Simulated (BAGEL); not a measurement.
**A workflow on GeH2F2 (GeF2H2)**

Aim: the vertical excitations (CIS/STO-3G), then the excited states (CIS/3-21G), then the vertical excitations (CIS/6-31G), then the vertical excitations (CIS/6-31G*), then the excited states (CIS/6-31G**), then the excited states (CIS/6-311G**) of GeH2F2 (GeF2H2). 

The results are computed with BAGEL 1.2.2.

### 1 The molecule

GeH2F2 has 5 atoms, charge 0, and is taken as a singlet. As SMILES, `[H][Ge]([H])([F])[F]`. Geometry: a GFN2-xTB relaxation, a rough one for these elements and not checked as a minimum.

Bond lengths: Ge1–F2 1.721 Å, Ge1–F3 1.720 Å, Ge1–H4 1.490 Å, Ge1–H5 1.490 Å. Angles: F2–Ge1–F3 102.0°, F2–Ge1–H4 106.6°, F2–Ge1–H5 106.7°, F3–Ge1–H4 106.6°, F3–Ge1–H5 106.7°, H4–Ge1–H5 125.8°.

### 2 The vertical excitations at CIS/STO-3G (density fitting with qzvpp-jkfit, property excitation energy) (run 1)

File cis.json:

```json
{ "bagel" : [

{
  "title" : "molecule",
  "basis" : "sto-3g",
  "df_basis" : "qzvpp-jkfit",
  "angstrom" : true,
  "geometry" : [
    { "atom" : "Ge", "xyz" : [      -0.132280,       0.000410,      -0.092480 ] },
    { "atom" : "F", "xyz" : [      -0.009760,      -0.018810,       1.623630 ] },
    { "atom" : "F", "xyz" : [       1.520450,       0.011210,      -0.569850 ] },
    { "atom" : "H", "xyz" : [      -0.691920,       1.329840,      -0.464690 ] },
    { "atom" : "H", "xyz" : [      -0.686500,      -1.322660,      -0.496610 ] }
  ]
},

{
  "title" : "hf",
  "charge" : 0
},

{
  "title" : "cis",
  "nstate" : 4
}

]}
```

Command:

```bash
$ BAGEL_NUM_THREADS=1 BAGEL cis.json > cis.out
```

The program printed:

```text
* using 1 threads per process

  ===============================================================
  ===============================================================

  *** Geometry ***

  { "atom" : "Ge", "xyz" : [     -0.249973,      0.000775,     -0.174762 ] },
  { "atom" : "F", "xyz" : [     -0.018444,     -0.035546,      3.068216 ] },
  { "atom" : "F", "xyz" : [      2.873234,      0.021184,     -1.076860 ] },
  { "atom" : "H", "xyz" : [     -1.307539,      2.513033,     -0.878137 ] },
  { "atom" : "H", "xyz" : [     -1.297297,     -2.499465,     -0.938457 ] },

  Number of auxiliary basis functions:      456

  Since a DF basis is specified, we compute 2- and 3-index integrals:
    o Being stored without compression. Storage requirement is 0.003 GB

  Number of basis functions:       30
  Number of electrons      :       52

    * METHOD: MOLECULE                             0.14

  *** RHF ***

  === Nuclear Repulsion ===
   223.5088358946

      * DIIS with orbital gradients will be used.

  === RHF iteration (sto-3g) ===
      0      -2248.91278257          0.01494477           0.02
      1      -2249.00429867          0.00263505           0.02
      2      -2249.00817374          0.00097939           0.02
      3      -2249.00892580          0.00012029           0.02
      4      -2249.00893501          0.00001267           0.02
      5      -2249.00893509          0.00000219           0.02
      6      -2249.00893509          0.00000037           0.02
      7      -2249.00893509          0.00000008           0.02
      8      -2249.00893509          0.00000002           0.02
      9      -2249.00893509          0.00000001           0.02
    * SCF iteration converged.

    * Permanent dipole moment:
           (    0.672690,    -0.002051,     0.469874) a.u.

    * METHOD: HF                                   0.29

  === CIS iteration ===

        0     0     0.48803678     0.00978586      0.01
        0     1     0.55604290     0.01426040      0.00
        0     2     0.58978773     0.00572613      0.00
        0     3     0.59481193     0.00504256      0.00

        1     0     0.39468614     0.00459961      0.01
        1     1     0.42082540     0.00942374      0.00
        1     2     0.54201200     0.00945596      0.00
        1     3     0.55564670     0.00855697      0.00

[... 40 lines of this table left out ...]
       10 *   0     0.38614333     0.00000005      0.00
       10 *   1     0.38880553     0.00000037      0.00
       10     2     0.39072054     0.00000040      0.00
       10 *   3     0.39093014     0.00000054      0.00

    * CIS converged

    * Permanent dipole moment: Transition 0 -> 0
           (   -0.000005,    -0.000910,     0.000049) a.u.

    * Permanent dipole moment: Transition 0 -> 1
           (    0.004981,     0.000138,    -0.010678) a.u.

    * Permanent dipole moment: Transition 0 -> 2
           (    0.074798,    -0.004323,     0.051744) a.u.

    * Permanent dipole moment: Transition 0 -> 3
           (    0.002467,     0.118675,     0.003316) a.u.

    * METHOD: CIS                                  0.17

  ===============================================================
```

It took 0.72 s on 1 thread of Arm Neoverse V1, shared host.

The roots found:

| excited state | energy (eV) | strength |
| --- | --- | --- |
| 1 | 10.508 | 0.0000 |
| 2 | 10.580 | 0.0001 |
| 3 | 10.632 | 0.0043 |
| 4 | 10.638 | 0.0073 |

### 3 The vertical excitations at CIS/3-21G (density fitting with tzvpp-jkfit, property excitation energy) (run 2)

File job.json:

```json
{ "bagel": [

{
  "title": "molecule",
  "basis": "3-21g",
  "df_basis": "tzvpp-jkfit",
  "angstrom": true,
  "geometry": [
    { "atom": "Ge", "xyz": [      -0.132280,       0.000410,      -0.092480 ] },
    { "atom": "F", "xyz": [      -0.009760,      -0.018810,       1.623630 ] },
    { "atom": "F", "xyz": [       1.520450,       0.011210,      -0.569850 ] },
    { "atom": "H", "xyz": [      -0.691920,       1.329840,      -0.464690 ] },
    { "atom": "H", "xyz": [      -0.686500,      -1.322660,      -0.496610 ] }
  ]
},

{ "title": "hf" },

{ "title": "cis", "nstate": 4 }

]}
```

Command:

```bash
$ BAGEL_NUM_THREADS=1 BAGEL job.json > job.out
```

The program printed:

```text
* using 1 threads per process

  ===============================================================
  ===============================================================

  *** Geometry ***

  { "atom" : "Ge", "xyz" : [     -0.249973,      0.000775,     -0.174762 ] },
  { "atom" : "F", "xyz" : [     -0.018444,     -0.035546,      3.068216 ] },
  { "atom" : "F", "xyz" : [      2.873234,      0.021184,     -1.076860 ] },
  { "atom" : "H", "xyz" : [     -1.307539,      2.513033,     -0.878137 ] },
  { "atom" : "H", "xyz" : [     -1.297297,     -2.499465,     -0.938457 ] },

  Number of auxiliary basis functions:      456

  Since a DF basis is specified, we compute 2- and 3-index integrals:
    o Being stored without compression. Storage requirement is 0.007 GB

  Number of basis functions:       44
  Number of electrons      :       52

    * METHOD: MOLECULE                             0.14

  *** RHF ***

  === Nuclear Repulsion ===
   223.5088358946

      * DIIS with orbital gradients will be used.

  === RHF iteration (3-21g) ===
      0      -2264.21636706          0.03200244           0.03
      1      -2264.33922487          0.01923457           0.03
      2      -2264.38948366          0.00112119           0.03
      3      -2264.39000404          0.00023132           0.03
      4      -2264.39003101          0.00004671           0.03
      5      -2264.39003219          0.00000601           0.03
      6      -2264.39003221          0.00000057           0.03
      7      -2264.39003221          0.00000022           0.03
      8      -2264.39003221          0.00000007           0.03
      9      -2264.39003221          0.00000002           0.03
     10      -2264.39003221          0.00000001           0.03
    * SCF iteration converged.

    * Permanent dipole moment:
           (    1.146381,    -0.004403,     0.800590) a.u.

    * METHOD: HF                                   0.44

  === CIS iteration ===

        0     0     0.40503188     0.00314528      0.02
        0     1     0.44334288     0.00281590      0.00
        0     2     0.48174391     0.00625704      0.00
        0     3     0.48737381     0.00343337      0.00

        1     0     0.39255729     0.00140963      0.02
        1     1     0.42951095     0.00170486      0.00
        1     2     0.45284788     0.00512690      0.00
        1     3     0.47175527     0.00302340      0.00

[... 55 lines of this table left out ...]
       13 *   0     0.38719626     0.00000042      0.00
       13 *   1     0.41195175     0.00000028      0.00
       13 *   2     0.42123146     0.00000034      0.00
       13     3     0.42744561     0.00000054      0.00

    * CIS converged

    * Permanent dipole moment: Transition 0 -> 0
           (   -0.000181,     0.000419,     0.000342) a.u.

    * Permanent dipole moment: Transition 0 -> 1
           (   -0.000056,     0.001011,    -0.000093) a.u.

    * Permanent dipole moment: Transition 0 -> 2
           (    0.063076,     0.001210,    -0.093054) a.u.

    * Permanent dipole moment: Transition 0 -> 3
           (   -0.203202,     0.001259,    -0.140662) a.u.

    * METHOD: CIS                                  0.29

  ===============================================================
```

Run time: 1 s. Hardware: 1 thread of Arm Neoverse V1, shared host.

The roots found:

| excited state | energy (eV) | strength |
| --- | --- | --- |
| 1 | 10.536 | 0.0000 |
| 2 | 11.210 | 0.0000 |
| 3 | 11.462 | 0.0071 |
| 4 | 11.631 | 0.0348 |

Runs 3 to 5 aren't shown in full; the table further down has their settings and results.

### 4 The vertical excitations at CIS/6-311G(d,p) (density fitting with qzvpp-jkfit, property excitation energy) (run 6)

File cis.json:

```json
{ "bagel": [

{
  "title": "molecule",
  "basis": "6-311gss.json",
  "df_basis": "qzvpp-jkfit",
  "angstrom": true,
  "geometry": [
    { "atom": "Ge", "xyz": [      -0.132280,       0.000410,      -0.092480 ] },
    { "atom": "F", "xyz": [      -0.009760,      -0.018810,       1.623630 ] },
    { "atom": "F", "xyz": [       1.520450,       0.011210,      -0.569850 ] },
    { "atom": "H", "xyz": [      -0.691920,       1.329840,      -0.464690 ] },
    { "atom": "H", "xyz": [      -0.686500,      -1.322660,      -0.496610 ] }
  ]
},

{ "title": "hf" },

{ "title": "cis", "nstate": 4 }

]}
```

The basis set 6-311G** is read from a file made from the Basis Set Exchange's data (not shown).

Command:

```bash
$ BAGEL_NUM_THREADS=1 BAGEL cis.json > cis.out
```

The program printed:

```text
* using 1 threads per process

  ===============================================================
  ===============================================================

  *** Geometry ***

  { "atom" : "Ge", "xyz" : [     -0.249973,      0.000775,     -0.174762 ] },
  { "atom" : "F", "xyz" : [     -0.018444,     -0.035546,      3.068216 ] },
  { "atom" : "F", "xyz" : [      2.873234,      0.021184,     -1.076860 ] },
  { "atom" : "H", "xyz" : [     -1.307539,      2.513033,     -0.878137 ] },
  { "atom" : "H", "xyz" : [     -1.297297,     -2.499465,     -0.938457 ] },

  Number of auxiliary basis functions:      456

  Since a DF basis is specified, we compute 2- and 3-index integrals:
    o Being stored without compression. Storage requirement is 0.031 GB

  Number of basis functions:       92
  Number of electrons      :       52

    * METHOD: MOLECULE                             0.21

  *** RHF ***

  === Nuclear Repulsion ===
   223.5088358946

      * DIIS with orbital gradients will be used.

  === RHF iteration (6-311gss.json) ===
      0      -2275.21744361          0.02852703           0.07
      1      -2275.35846542          0.02073391           0.07
      2      -2275.48114104          0.00119588           0.07
      3      -2275.48196719          0.00055537           0.07
      4      -2275.48207374          0.00009586           0.07
      5      -2275.48208078          0.00002426           0.07
      6      -2275.48208139          0.00000428           0.07
      7      -2275.48208141          0.00000077           0.07
      8      -2275.48208141          0.00000035           0.07
      9      -2275.48208141          0.00000005           0.07
     10      -2275.48208141          0.00000001           0.07
     11      -2275.48208141          0.00000001           0.07
    * SCF iteration converged.

    * Permanent dipole moment:
           (    1.133685,    -0.004358,     0.791741) a.u.

    * METHOD: HF                                   1.04

  === CIS iteration ===

        0     0     0.38926685     0.00186249      0.05
        0     1     0.41476751     0.00191144      0.00
        0     2     0.44728802     0.00179579      0.00
        0     3     0.47389424     0.00272438      0.00

        1     0     0.36932996     0.00060408      0.05
        1     1     0.39517918     0.00088174      0.00
        1     2     0.43086262     0.00062255      0.00
        1     3     0.45215069     0.00204448      0.00

[... 60 lines of this table left out ...]
       14 *   0     0.36796744     0.00000080      0.01
       14 *   1     0.39204964     0.00000037      0.00
       14 *   2     0.42838164     0.00000059      0.00
       14     3     0.43450398     0.00000067      0.00

    * CIS converged

    * Permanent dipole moment: Transition 0 -> 0
           (   -0.000047,     0.000601,     0.000171) a.u.

    * Permanent dipole moment: Transition 0 -> 1
           (   -0.001304,     0.432920,     0.004941) a.u.

    * Permanent dipole moment: Transition 0 -> 2
           (    0.002436,    -1.277223,    -0.015651) a.u.

    * Permanent dipole moment: Transition 0 -> 3
           (    0.198370,     0.004228,    -0.285491) a.u.

    * METHOD: CIS                                  0.73

  ===============================================================
```

Wall time 2.1 s (1 thread of Arm Neoverse V1, shared host); peak memory 0.13 GiB.

The roots found:

| excited state | energy (eV) | strength |
| --- | --- | --- |
| 1 | 10.013 | 0.0000 |
| 2 | 10.668 | 0.0980 |
| 3 | 11.657 | 0.9319 |
| 4 | 11.823 | 0.0700 |

### 5 The series

| run | level | integral approximation | energy (Eh) | lowest excitation energy (eV) | wall time |
| --- | --- | --- | --- | --- | --- |
| 1 | CIS/STO-3G (density fitting with qzvpp-jkfit, property excitation energy) | qzvpp-jkfit | -2249.008935 | 10.51 | 0.72 s |
| 2 | CIS/3-21G (density fitting with tzvpp-jkfit, property excitation energy) | tzvpp-jkfit | -2264.390032 | 10.54 | 1 s |
| 3 | CIS/6-31G (density fitting with qzvpp-jkfit, property excitation energy) | qzvpp-jkfit | -2275.076888 | 10.22 | 1.1 s |
| 4 | CIS/6-31G* (density fitting with qzvpp-jkfit, spherical functions, property excitation energy) | qzvpp-jkfit | -2275.174619 | 10.18 | 1.5 s |
| 5 | CIS/6-31G** (density fitting with qzvpp-jkfit, spherical functions, property excitation energy) | qzvpp-jkfit | -2275.178907 | 10.15 | 1.6 s |
| 6 | CIS/6-311G** (density fitting with qzvpp-jkfit, property excitation energy) | qzvpp-jkfit | -2275.482081 | 10.01 | 2.1 s |

### 6 Summary of results

| quantity | value |
| --- | --- |
| run 6, CIS/6-311G**: ground-state or mean-field energy | -2275.48208 Eh |
| run 6, CIS/6-311G**: lowest excitation energy | 10.01 eV |

In run 1 the basis is minimal, so dipoles, gaps and forces are rough. All runs together took 8.2 s, the longest 2.1 s.
